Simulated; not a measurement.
# AlC5: what a guessed cell relaxes into, part 2 of 3

Aim: relax a trial structure of AlC5 and see where it ends.

DFT PBE, scalar-relativistic, plane waves, PAW.

**4. A loose first relaxation**

input.yaml reads:

```yaml
crystal:
  lattice:
    - [4.80253163, 0.0, 0.0]
    - [0.0, 4.80253163, 0.0]
    - [0.0, 0.0, 4.10275094]
  atoms:
    - { symbol: Al, position: [0.5, 0.5, 0.77862986] }
    - { symbol: C, position: [0.84079527, 0.84079527, 0.30656215] }
    - { symbol: C, position: [0.15920473, 0.15920473, 0.30656215] }
    - { symbol: C, position: [0.15920473, 0.84079527, 0.30656215] }
    - { symbol: C, position: [0.84079527, 0.15920473, 0.30656215] }
    - { symbol: C, position: [0.5, 0.5, 0.20598649] }
basis:
  ecutwfc: 420
kpoints:
  mp_grid: { grid: [4, 4, 4] }
hamiltonian:
  xc: pbe
scf:
  occupations: { method: gaussian, width: 0.1 }
  lower_state_search: "off"
output:
  forces: true
  stress: true
  eigenvalues: true
relax:
  adjacent_minimum: "off"
  f_tol: 0.04
  max_steps: 70
  cell: { stress_tol: 0.4 }
```

Run with:

```bash
$ dft run input.yaml --threads 1 --pin off --max-ram 2560MiB --backend cpu --events-out ev --progress --plain --runs-dir out
```

What it wrote:

```text
Warning: RAYON_NUM_THREADS=1 ignored (pool sized by the plan → 1); use --threads N
Engine: dft, aarch64-unknown-linux-gnu
Pseudopotentials: kind: paw
Pseudopotential: Al, paw, valence charge 3, recommended cutoff 420 eV (normal), Al.paw
Pseudopotential: C, paw, valence charge 4, recommended cutoff 420 eV (normal), C.paw
Functional definition: PBE
  parameter kappa = 0.804
  parameter beta = 0.06672455060314922
  exchange = pbe_x(kappa = kappa, mu = beta*pi^2/3)
  correlation = pbe_c(beta = beta)
Crystal: 6 atoms, lattice volume = 94.627 Å³
Basis set: ecut = 420 eV, 1849 PW (Γ), exchange–correlation on 72×72×60 points (8 copies of the dense FFT grid, shifted against one another)
Bands: 18, of which v1, the nominal top of the filled ones, is band 12 counted from 1 (11 counted from 0)
Symmetry: 8 space group operations
Space group: P4mm (ITA 99), of the structure as read, at distance tolerance 4.6e-5 Å
k-points: 18 of 64 (time reversal used)
Non-local potential: Al, projectors of the file, l = 0: 2, l = 1: 2, l = 2: 1
Non-local potential: C, projectors of the file, l = 0: 2, l = 1: 2, l = 2: 1
PAW form: soft (Blöchl's): semilocal exchange-correlation on the pseudo side does not see the compensation charge
PAW one-centre angular grid: Al, 110 points (default); XC on 64 Gauss nodes
PAW one-centre angular grid: C, 110 points (default); XC on 64 Gauss nodes
Initial density: superposition of atomic densities (neutral atoms: chi_scale 0, normalization atom), corrected by the library's trained network
Initial wavefunctions: pseudopotential atomic-orbital guess
Functional: x = pbe(κ = 0.804, μ = 0.2195149727645171), c = pbe(β = 0.06672455060314922)
SCF iter   1: F=—  HF=-1777.146003 eV  |F-HF|=—  |Δ(HF+E_count)|=         —  Δρ=1.76e-2  dr2=7.13e-1  ethr=1.77e-3  ⟨swp⟩=6.4  Hψ=1797  notcnv=0  defer=1
preconditioner: auto → Kerker (q_TF=auto, 2.155 Å⁻¹)  [metal: Δε(μ)=0.079 eV  Ē_g=8.663 eV  σ=0.100 eV  W_gap=0.37  n_scr=18 (ndim 8)  ℏωp=18.3 eV  f_vac=0.006  D(μ)=4.56/eV (n_scr^D=38)]
SCF iter   2: F=—  HF=-1777.071846 eV  |F-HF|=—  |Δ(HF+E_count)|=   7.42e-2  Δρ=9.98e-3  dr2=2.61e-1  ethr=1.77e-3  ⟨swp⟩=1.0  Hψ=468  notcnv=0  defer=2
SCF iter   3: F=—  HF=-1777.029224 eV  |F-HF|=—  |Δ(HF+E_count)|=   4.26e-2  Δρ=1.56e-3  dr2=2.80e-3  ethr=1.14e-3  ⟨swp⟩=2.2  Hψ=417  notcnv=0  defer=4
SCF iter   4: F=—  HF=-1777.029522 eV  |F-HF|=—  |Δ(HF+E_count)|=   2.98e-4  Δρ=3.38e-4  dr2=1.90e-4  ethr=1.22e-5  ⟨swp⟩=2.4  Hψ=605  notcnv=0  defer=17
SCF iter   5: F=—  HF=-1777.029687 eV  |F-HF|=—  |Δ(HF+E_count)|=   1.65e-4  Δρ=1.34e-4  dr2=3.45e-5  ethr=8.25e-7  ⟨swp⟩=2.2  Hψ=457  notcnv=0  defer=17
SCF iter   6: F=—  HF=-1777.029698 eV  |F-HF|=—  |Δ(HF+E_count)|=   1.13e-5  Δρ=3.40e-5  dr2=1.74e-6  ethr=1.50e-7  ⟨swp⟩=2.1  Hψ=468  notcnv=0  defer=23
SCF iter   7: F=-1777.029702 eV  HF=-1777.029701 eV  |F-HF|=7.03e-8  |Δ(HF+E_count)|=   3.24e-6  Δρ=7.85e-6  dr2=6.16e-8  ethr=4.35e-10  ⟨swp⟩=7.7  Hψ=1705  notcnv=0
SCF 1 converged in 7 iterations: F = -1777.029702 eV  dr2 = 6.16e-8
relax step   1: F+E_penalty+E_count = -1777.02970151 eV  Δ(F+E_penalty+E_count) = +0.000e0 eV  max|allowed force component| = 6.470e0 eV/Å  Δτ_max = 0.0000 Å  P = -15.771 GPa  Ω = 94.627 Å³  (7 SCF iters, dr2 threshold 1.00e-7 eV, accepted)
Crystal: 6 atoms, lattice volume = 81.862 Å³
Basis set: ecut = 420 eV, 1589 PW (Γ), exchange–correlation on 72×72×60 points (8 copies of the dense FFT grid, shifted against one another)
Initial density: handed on by an earlier stage of this run
Initial wavefunctions: those handed on with the density
iter 1 solved again at ethr=1.62e-3 eV; its pass at ethr=3.10e-3 eV (dr2=3.73e-1 eV) is discarded
SCF iter   1: F=—  HF=-1779.126007 eV  |F-HF|=—  |Δ(HF+E_count)|=         —  Δρ=1.62e-2  dr2=3.68e-1  ethr=1.62e-3  ⟨swp⟩=1.0  Hψ=2104  notcnv=0
preconditioner: auto → Kerker (q_TF=auto, 2.208 Å⁻¹)  [metal: Δε(μ)=0.014 eV  Ē_g=9.668 eV  σ=0.100 eV  W_gap=0.08  n_scr=18 (ndim 8)  ℏωp=19.7 eV  f_vac=0.000  D(μ)=5.49/eV (n_scr^D=72)]
SCF iter   2: F=—  HF=-1779.071128 eV  |F-HF|=—  |Δ(HF+E_count)|=   5.49e-2  Δρ=9.36e-3  dr2=1.40e-1  ethr=1.60e-3  ⟨swp⟩=1.0  Hψ=324  notcnv=0
SCF iter   3: F=—  HF=-1779.040072 eV  |F-HF|=—  |Δ(HF+E_count)|=   3.11e-2  Δρ=1.50e-3  dr2=2.16e-3  ethr=6.09e-4  ⟨swp⟩=2.7  Hψ=590  notcnv=0
SCF iter   4: F=—  HF=-1779.040475 eV  |F-HF|=—  |Δ(HF+E_count)|=   4.03e-4  Δρ=3.41e-4  dr2=1.83e-4  ethr=9.41e-6  ⟨swp⟩=2.4  Hψ=626  notcnv=0  defer=1
SCF iter   5: F=—  HF=-1779.040468 eV  |F-HF|=—  |Δ(HF+E_count)|=   6.79e-6  Δρ=1.47e-4  dr2=3.02e-5  ethr=7.94e-7  ⟨swp⟩=2.3  Hψ=475  notcnv=0  defer=1
SCF iter   6: F=—  HF=-1779.040497 eV  |F-HF|=—  |Δ(HF+E_count)|=   2.87e-5  Δρ=4.27e-5  dr2=3.33e-6  ethr=1.31e-7  ⟨swp⟩=2.1  Hψ=453  notcnv=0  defer=1
SCF iter   7: F=-1779.040499 eV  HF=-1779.040499 eV  |F-HF|=1.95e-8  |Δ(HF+E_count)|=   1.99e-6  Δρ=8.50e-6  dr2=8.98e-8  ethr=2.61e-9  ⟨swp⟩=7.6  Hψ=1685  notcnv=0
SCF 2 converged in 7 iterations: F = -1779.040499 eV  dr2 = 8.98e-8
relax step   2: F+E_penalty+E_count = -1779.04049867 eV  Δ(F+E_penalty+E_count) = -2.011e0 eV  max|allowed force component| = 3.876e0 eV/Å  Δτ_max = 0.0878 Å  P = -15.887 GPa  Ω = 81.862 Å³  energy of the carried Pulay correction = +2.255e-2 eV  (7 SCF iters, dr2 threshold 6.00e-7 eV, accepted)
Crystal: 6 atoms, lattice volume = 70.809 Å³
Basis set: ecut = 420 eV, 1381 PW (Γ), exchange–correlation on 72×72×60 points (8 copies of the dense FFT grid, shifted against one another)
iter 1 solved again at ethr=1.56e-3 eV; its pass at ethr=3.10e-3 eV (dr2=3.59e-1 eV) is discarded
SCF iter   1: F=—  HF=-1780.503992 eV  |F-HF|=—  |Δ(HF+E_count)|=         —  Δρ=1.94e-2  dr2=3.58e-1  ethr=1.56e-3  ⟨swp⟩=1.0  Hψ=2108  notcnv=0
preconditioner: auto → Kerker (q_TF=auto, 2.262 Å⁻¹)  [metal: Δε(μ)=0.039 eV  Ē_g=10.634 eV  σ=0.100 eV  W_gap=0.21  n_scr=18 (ndim 8)  ℏωp=21.2 eV  f_vac=0.000  D(μ)=5.50/eV (n_scr^D=72)]
SCF iter   2: F=—  HF=-1780.433693 eV  |F-HF|=—  |Δ(HF+E_count)|=   7.03e-2  Δρ=1.03e-2  dr2=1.17e-1  ethr=1.56e-3  ⟨swp⟩=1.0  Hψ=324  notcnv=0
SCF iter   3: F=—  HF=-1780.404419 eV  |F-HF|=—  |Δ(HF+E_count)|=   2.93e-2  Δρ=1.90e-3  dr2=3.89e-3  ethr=5.07e-4  ⟨swp⟩=2.8  Hψ=597  notcnv=0
SCF iter   4: F=—  HF=-1780.404927 eV  |F-HF|=—  |Δ(HF+E_count)|=   5.08e-4  Δρ=5.10e-4  dr2=3.18e-4  ethr=1.69e-5  ⟨swp⟩=2.3  Hψ=564  notcnv=0
SCF iter   5: F=—  HF=-1780.405163 eV  |F-HF|=—  |Δ(HF+E_count)|=   2.36e-4  Δρ=1.52e-4  dr2=2.81e-5  ethr=1.38e-6  ⟨swp⟩=2.4  Hψ=482  notcnv=0
SCF iter   6: F=—  HF=-1780.405188 eV  |F-HF|=—  |Δ(HF+E_count)|=   2.40e-5  Δρ=2.84e-5  dr2=9.05e-7  ethr=1.22e-7  ⟨swp⟩=2.3  Hψ=508  notcnv=0
SCF iter   7: F=-1780.405188 eV  HF=-1780.405188 eV  |F-HF|=1.94e-8  |Δ(HF+E_count)|=   3.37e-7  Δρ=7.19e-6  dr2=6.19e-8  ethr=2.61e-9  ⟨swp⟩=6.1  Hψ=1538  notcnv=0
SCF 3 converged in 7 iterations: F = -1780.405188 eV  dr2 = 6.19e-8
relax step   3: F+E_penalty+E_count = -1780.40518788 eV  Δ(F+E_penalty+E_count) = -1.365e0 eV  max|allowed force component| = 1.054e0 eV/Å  Δτ_max = 0.1314 Å  P = -10.242 GPa  Ω = 70.809 Å³  energy of the carried Pulay correction = +4.491e-2 eV  (7 SCF iters, dr2 threshold 6.00e-7 eV, accepted)
[... from here on, the SCF cycles and remarks between the steps are left out ...]
relax step   4: F+E_penalty+E_count = -1781.52251985 eV  Δ(F+E_penalty+E_count) = -1.117e0 eV  max|allowed force component| = 2.142e0 eV/Å  Δτ_max = 0.0802 Å  P = -5.470 GPa  Ω = 62.541 Å³  energy of the carried Pulay correction = +6.369e-2 eV  (7 SCF iters, dr2 threshold 6.00e-7 eV, accepted)
relax step   5: F+E_penalty+E_count = -1782.28991303 eV  Δ(F+E_penalty+E_count) = -7.674e-1 eV  max|allowed force component| = 1.440e0 eV/Å  Δτ_max = 0.0880 Å  P = +5.254 GPa  Ω = 56.548 Å³  energy of the carried Pulay correction = +7.857e-2 eV  (7 SCF iters, dr2 threshold 6.00e-7 eV, accepted)
relax step   6: F+E_penalty+E_count = -1782.60056338 eV  Δ(F+E_penalty+E_count) = -3.107e-1 eV  max|allowed force component| = 5.086e-1 eV/Å  Δτ_max = 0.0794 Å  P = +1.785 GPa  Ω = 57.259 Å³  energy of the carried Pulay correction = +7.675e-2 eV  (7 SCF iters, dr2 threshold 6.00e-7 eV, accepted)
relax step   7: F+E_penalty+E_count = -1782.73915321 eV  Δ(F+E_penalty+E_count) = -1.386e-1 eV  max|allowed force component| = 6.007e-1 eV/Å  Δτ_max = 0.0461 Å  P = +1.307 GPa  Ω = 58.612 Å³  energy of the carried Pulay correction = +7.332e-2 eV  (6 SCF iters, dr2 threshold 6.00e-7 eV, accepted)
relax step   8: F+E_penalty+E_count = -1782.71356094 eV  Δ(F+E_penalty+E_count) = +2.559e-2 eV  max|allowed force component| = 9.050e-1 eV/Å  Δτ_max = 0.0673 Å  P = -1.919 GPa  Ω = 59.278 Å³  energy of the carried Pulay correction = +7.165e-2 eV  (6 SCF iters, dr2 threshold 6.00e-7 eV, rejected (line search))
relax step   9: F+E_penalty+E_count = -1782.77347482 eV  Δ(F+E_penalty+E_count) = -3.432e-2 eV  max|allowed force component| = 2.243e-1 eV/Å  Δτ_max = 0.0515 Å  P = -0.768 GPa  Ω = 58.493 Å³  energy of the carried Pulay correction = +7.361e-2 eV  (8 SCF iters, accepted)
relax step  10: F+E_penalty+E_count = -1782.78572910 eV  Δ(F+E_penalty+E_count) = -1.225e-2 eV  max|allowed force component| = 5.736e-2 eV/Å  Δτ_max = 0.0140 Å  P = -1.127 GPa  Ω = 58.435 Å³  energy of the carried Pulay correction = +7.376e-2 eV  (5 SCF iters, dr2 threshold 6.00e-7 eV, accepted)
relax step  11: F+E_penalty+E_count = -1782.78815123 eV  Δ(F+E_penalty+E_count) = -2.422e-3 eV  max|allowed force component| = 1.400e-1 eV/Å  Δτ_max = 0.0046 Å  P = +0.526 GPa  Ω = 57.887 Å³  energy of the carried Pulay correction = +7.515e-2 eV  (5 SCF iters, dr2 threshold 6.00e-7 eV, accepted)
relax step  12: F+E_penalty+E_count = -1782.78866370 eV  Δ(F+E_penalty+E_count) = -5.125e-4 eV  max|allowed force component| = 2.323e-2 eV/Å  Δτ_max = 0.0053 Å  P = +0.100 GPa  Ω = 57.977 Å³  energy of the carried Pulay correction = +7.492e-2 eV  (4 SCF iters, dr2 threshold 6.00e-7 eV, accepted)
Basis set: ecut = 420 eV, 1151 PW (Γ), exchange–correlation on 50×50×60 points (8 copies of the dense FFT grid, shifted against one another)
Initial wavefunctions: pseudopotential atomic-orbital guess (no wavefunctions were taken with the density)
iter 1 solved again at ethr=2.15e-7 eV; its pass at ethr=3.10e-3 eV (dr2=4.95e-5 eV) is discarded
SCF iter   1: F=—  HF=-1782.776152 eV  |F-HF|=—  |Δ(HF+E_count)|=         —  Δρ=5.72e-4  dr2=2.26e-5  ethr=2.15e-7  ⟨swp⟩=3.3  Hψ=2626  notcnv=0
preconditioner: auto → LDOS  [metal: Δε(μ)=0.049 eV  Ē_g=12.391 eV  σ=0.100 eV  W_gap=0.27  n_scr=14 (ndim 8)  ℏωp=23.4 eV  f_vac=0.022  D(μ)=2.93/eV (n_scr^D=28)  β→1.0]
SCF iter   2: F=—  HF=-1782.776353 eV  |F-HF|=—  |Δ(HF+E_count)|=   2.01e-4  Δρ=4.53e-5  dr2=6.74e-7  ethr=9.83e-8  ⟨swp⟩=2.0  Hψ=536  notcnv=0
SCF iter   3: F=—  HF=-1782.776356 eV  |F-HF|=—  |Δ(HF+E_count)|=   2.84e-6  Δρ=1.34e-5  dr2=8.31e-8  ethr=2.93e-9  ⟨swp⟩=2.0  Hψ=505  notcnv=0
SCF iter   4: F=-1782.776356 eV  HF=-1782.776356 eV  |F-HF|=8.45e-10  |Δ(HF+E_count)|=   2.56e-8  Δρ=1.81e-6  dr2=1.76e-9  ethr=1.67e-11  ⟨swp⟩=4.7  Hψ=1546  notcnv=0
SCF 13 converged in 4 iterations: F = -1782.776356 eV  dr2 = 1.76e-9
relax step  13: F+E_penalty+E_count = -1782.77635580 eV  Δ(F+E_penalty+E_count) = +1.231e-2 eV  max|allowed force component| = 2.021e-2 eV/Å  Δτ_max = 0.0000 Å  P = -0.215 GPa  Ω = 57.977 Å³  stress off target by 2.37e-1 GPa  SCF on the basis re-selected at this cell (its energy is not comparable with the rows above)  (4 SCF iters)
basis re-selected at this cell: Δ(F+E_penalty+E_count) = +1.231e-2 eV, ΔP = -0.316 GPa vs the last step (what re-selecting the basis moved, of the pressure what is left beyond the Pulay correction that the steps carried, after the strain that the cell walked since its last selection, with what the two solves' SCF thresholds leave and, on support functions, any second-order correction that the steps lacked; it is no measure of the basis error at this ecutwfc). The dense FFT grid was sized anew with the basis: this SCF ran on 25×25×30 points, the steps before it on 36×36×30, so part of this shift can come from that change (see relax.cell in the input reference). This SCF's stress stands 2.37e-1 GPa from its target on what of the cell is left free (relax.cell.stress_tol is 4.00e-1 GPa) and its largest allowed force component is 2.02e-2 eV/Å (relax.f_tol is 4.00e-2 eV/Å): within both
SCF converged after 4 iterations
Free energy (F): -1782.776356 eV
Harris-Foulkes:  -1782.776356 eV  (|F-HF|=8.45e-10)
Internal energy: -1782.761733 eV  (E = F + TS)
E sigma→0 (E₀):  -1782.769044 eV
Entropy (-TS):   -0.014623 eV (-2.437 meV/atom)
Fermi energy:    8.318567 eV
--- Per-component energies (eV) ---
  E_band       = 1.616546
  E_kinetic    = 464.935357
  E_local      = -811.789424  (includes V_loc(G=0)·N_el)
  E_nonlocal   = 145.207930
  E_hartree    = 280.795306
  E_xc         = -278.115923
  E_vxc        = -324.268335  (∫ρ·V_xc dr)
  E_paw        = -961.266978  (= ΣΔE_a)
  E_vpaw       = -34.060571  (= ΣTr[D̂ρ^β])
  E_aug_tail   = 0.000025  (compensation charges beyond the density's cutoff)
  E_ewald      = -622.528025
  E_smearing   = -0.014623  (= −TS)
  E_closure    = 0.000000  (closes the sum)
  Σ components = -1782.776356   (vs F -1782.776356, Δ=0.00e0)
--- Forces (eV/Å), atoms counted from 1 ---
  atom   1  Al    -0.00000000     0.00000000    -0.00016015
  atom   2  C      0.00029039     0.00029039    -0.00501114
  atom   3  C     -0.00029039    -0.00029039    -0.00501114
  atom   4  C     -0.00029039     0.00029039    -0.00501114
  atom   5  C      0.00029039    -0.00029039    -0.00501114
  atom   6  C      0.00000000     0.00000000     0.02020876
  max |Σ_I F_I| component: 4.06e-6 eV/Å
--- Stress (GPa, compression-positive) ---
       -0.236686       0.000000      -0.000000
        0.000000      -0.236686       0.000000
       -0.000000       0.000000      -0.172779
  P = ⅓ Tr σ = -0.2154 GPa (-2.154 kbar)
--- Band table (eV; the first three rows and the last of 18) ---
  k-point 0: bands = ["-11.5195", "-5.9038", "-2.4833", "-2.4833", "-0.6482", "-0.4588", "2.4110", "2.4694", "2.4694", "6.6940", "6.6940", "7.1321", "8.3444", "12.2377", "13.3476", "13.9513", "13.9513", "15.4733"]
  k-point 1: bands = ["-11.4666", "-5.8736", "-2.4435", "-2.4435", "-1.4239", "-0.6237", "2.4650", "2.4650", "3.6057", "6.3416", "6.3416", "7.1731", "8.7173", "11.8852", "13.1687", "14.4581", "14.4581", "14.5580"]
  k-point 2: bands = ["-11.4119", "-5.8409", "-2.4025", "-2.4025", "-2.0664", "-0.5989", "2.4594", "2.4594", "4.3517", "6.0328", "6.0328", "7.2157", "10.1590", "10.7669", "12.9965", "13.8256", "14.7164", "14.7164"]
  k-point 17: bands = ["-9.3074", "-7.2509", "-5.6404", "-5.6404", "0.2066", "2.9110", "3.0766", "3.0766", "4.8829", "6.0623", "6.0623", "7.1488", "9.0665", "13.8219", "13.8219", "14.1817", "14.6266", "14.8285"]
--- Relaxed structure (12 steps of the walk, 11 accepted, 1 SCFs on fresh bases) ---
  F+E_penalty+E_count = -1782.77635580 eV   max|allowed force component| = 2.021e-2 eV/Å   (the final SCF, on the basis selected at the relaxed cell)
  cell:  # Å, volume = 57.9767 Å³
    - [3.698423239553687, 1.5222995152724662e-33, -1.217839612217973e-32]
    - [2.3341925900844484e-33, 3.698423239553687, 0.0]
    - [-1.0403872371365359e-32, 0.0, 4.238581998972317]
  atoms:
    - { symbol: Al, position: [0.5, 0.5, 0.6845269037518058] }
    - { symbol: C, position: [0.7983654656318139, 0.7983654656318139, 0.3427954318882603] }
    - { symbol: C, position: [0.20163453436818624, 0.20163453436818624, 0.34279543188826034] }
    - { symbol: C, position: [0.20163453436818624, 0.7983654656318139, 0.34279543188826034] }
    - { symbol: C, position: [0.7983654656318139, 0.20163453436818624, 0.3427954318882603] }
    - { symbol: C, position: [0.5, 0.5, 0.1551563186951528] }
```

It took 49 s on 1 thread of Arm Neoverse V1, shared host; peak memory 0.35 GiB.

Relaxation path:

```csv
step,E - E(step 1) (eV/cell),largest force component (eV/Å),pressure (GPa),volume (Å³)
1,0.0000,6.4704,-15.77,94.63
2,-2.0108,3.8756,-15.89,81.86
3,-3.3755,1.0538,-10.24,70.81
4,-4.4928,2.1421,-5.47,62.54
5,-5.2602,1.4398,5.25,56.55
6,-5.5709,0.5086,1.78,57.26
7,-5.7095,0.6007,1.31,58.61
8,-5.6839,0.9050,-1.92,59.28
9,-5.7438,0.2243,-0.77,58.49
10,-5.7560,0.0574,-1.13,58.43
11,-5.7584,0.1400,0.53,57.89
12,-5.7590,0.0232,0.10,57.98
13,-5.7467,0.0202,-0.22,57.98
```

Step 1 is the start. Step 13 repeats the geometry before it on a plane-wave basis chosen anew for that cell, so its energy need not be comparable with the rows above. Step 8 was tried and not accepted.

|  | before | after | change |
| --- | --- | --- | --- |
| a (Å) | 4.803 | 3.698 | -23.0 % |
| b (Å) | 4.803 | 3.698 | -23.0 % |
| c (Å) | 4.103 | 4.239 | +3.3 % |
| volume (Å³/atom) | 15.77 | 9.66 | -38.7 % |
| shortest distance (Å) | 1.529 | 1.491 | -2.5 % |
| space group (0.01 Å) | P4mm | P4mm | same |

Forces and stress were held to the start's 8 operations: a distortion of lower symmetry was not tested.

**5. Coarse relaxation, continued**

The end of the coarse run is made exact in the group found at a tolerance of 0.06 Å and reduced to its primitive cell.

input.yaml reads:

```yaml
crystal:
  lattice:
    - [3.6984232396, 0.0, 0.0]
    - [0.0, 3.6984232396, 0.0]
    - [0.0, 0.0, 4.238581999]
  atoms:
    - { symbol: Al, position: [0.5, 0.5, 0.6845269038] }
    - { symbol: C, position: [0.7983654656, 0.7983654656, 0.3427954319] }
    - { symbol: C, position: [0.2016345344, 0.2016345344, 0.3427954319] }
    - { symbol: C, position: [0.2016345344, 0.7983654656, 0.3427954319] }
    - { symbol: C, position: [0.7983654656, 0.2016345344, 0.3427954319] }
    - { symbol: C, position: [0.5, 0.5, 0.1551563187] }
basis:
  ecutwfc: 420
kpoints:
  mp_grid: { grid: [6, 6, 4] }
hamiltonian:
  xc: pbe
scf:
  occupations: { method: gaussian, width: 0.1 }
  lower_state_search: "off"
output:
  forces: true
  stress: true
  eigenvalues: true
relax:
  adjacent_minimum: "off"
  f_tol: 0.04
  max_steps: 70
  cell: { stress_tol: 0.4 }
```

Run with:

```bash
$ dft run input.yaml --threads 1 --pin off --max-ram 2560MiB --backend cpu --events-out ev --progress --plain --runs-dir out
```

What it wrote (excerpt; [...] marks lines left out):

```text
[...]
relax step  11: F+E_penalty+E_count = -1782.82564422 eV  Δ(F+E_penalty+E_count) = +1.056e-3 eV  max|allowed force component| = 1.318e-2 eV/Å  Δτ_max = 0.0000 Å  P = +0.120 GPa  Ω = 56.402 Å³  stress off target by 3.08e-1 GPa  SCF on the basis re-selected at this cell (its energy is not [...]
SCF converged after 5 iterations
Free energy (F): -1782.825644 eV
[...]
E sigma→0 (E₀):  -1782.823322 eV
[...]
  atoms:
    - { symbol: Al, position: [0.5, 0.5, 0.6882280182111247] }
    - { symbol: C, position: [0.7908958237470649, 0.7908958237470649, 0.3454019321568779] }
    - { symbol: C, position: [0.2091041762529351, 0.2091041762529351, 0.3454019321568779] }
    - { symbol: C, position: [0.2091041762529351, 0.7908958237470649, 0.3454019321568779] }
    - { symbol: C, position: [0.7908958237470649, 0.2091041762529351, 0.3454019321568779] }
    - { symbol: C, position: [0.5, 0.5, 0.1410292032613636] }
```

Wall time 47 s (1 thread of Arm Neoverse V1, shared host); peak memory 0.33 GiB.

**6. Spin check on a coarse mesh**

input.yaml reads:

```yaml
crystal:
  lattice:
    - [3.5996166869, 0.0, 0.0]
    - [0.0, 3.5996166869, 0.0]
    - [0.0, 0.0, 4.3529300724]
  atoms:
    - { symbol: Al, position: [0.5, 0.5, 0.6882280182] }
    - { symbol: C, position: [0.7908958237, 0.7908958237, 0.3454019322], spin: 1.0 }
    - { symbol: C, position: [0.2091041763, 0.2091041763, 0.3454019322], spin: 1.0 }
    - { symbol: C, position: [0.2091041763, 0.7908958237, 0.3454019322], spin: 1.0 }
    - { symbol: C, position: [0.7908958237, 0.2091041763, 0.3454019322], spin: 1.0 }
    - { symbol: C, position: [0.5, 0.5, 0.1410292033], spin: 1.0 }
basis:
  ecutwfc: 420
kpoints:
  mp_grid: { grid: [6, 6, 4] }
hamiltonian:
  xc: pbe
scf:
  occupations: { method: gaussian, width: 0.1 }
  lower_state_search: "off"
output:
  forces: true
  stress: true
  eigenvalues: true
  populations: true
magnetization:
  spin_polarized: true
```

Run with:

```bash
$ dft run input.yaml --threads 1 --pin off --max-ram 2560MiB --backend cpu --events-out ev --progress --plain --runs-dir out
```

What it wrote (excerpt; [...] marks lines left out):

```text
[...]
SCF converged after 16 iterations
Magnetization: 0.0000 μB (11.5000 up, 11.5000 down)
Absolute magnetization: 0.0000 μB (∫|ρ↑−ρ↓|, with the PAW one-centre terms)
Spin contamination: 0.0000 ħ² per cell (⟨S²⟩ above its minimum at these occupations)
[...]
--- Löwdin populations: 6 sites ---
  site symbol       q [e]    m [muB]
     0     Al      2.1171    -0.0000
     1      C      4.1136     0.0000
     2      C      4.1136     0.0000
     3      C      4.1136     0.0000
     4      C      4.1136     0.0000
     5      C      4.2654     0.0000
  spilling = 0.007082 (of n_electrons = 23.000000)
```

It took 16 s on 1 thread of Arm Neoverse V1, shared host; peak memory 0.34 GiB.

Per atom:

| atom | Löwdin electrons |
| --- | --- |
| Al1 | 2.12 |
| C2 | 4.11 |
| C3 | 4.11 |
| C4 | 4.11 |
| C5 | 4.11 |
| C6 | 4.27 |

The Löwdin counts miss 0.16 of the 23 electrons, which the atomic orbitals do not span, so they are no charges.

The same cell is solved with trial moments on C. The largest site moment that stays is 0.00 μB and the cell's total 0.00 μB. The workflow keeps spin only above 0.25 μB on a site, so the next run goes without spin.

[end of part 2 of 3]
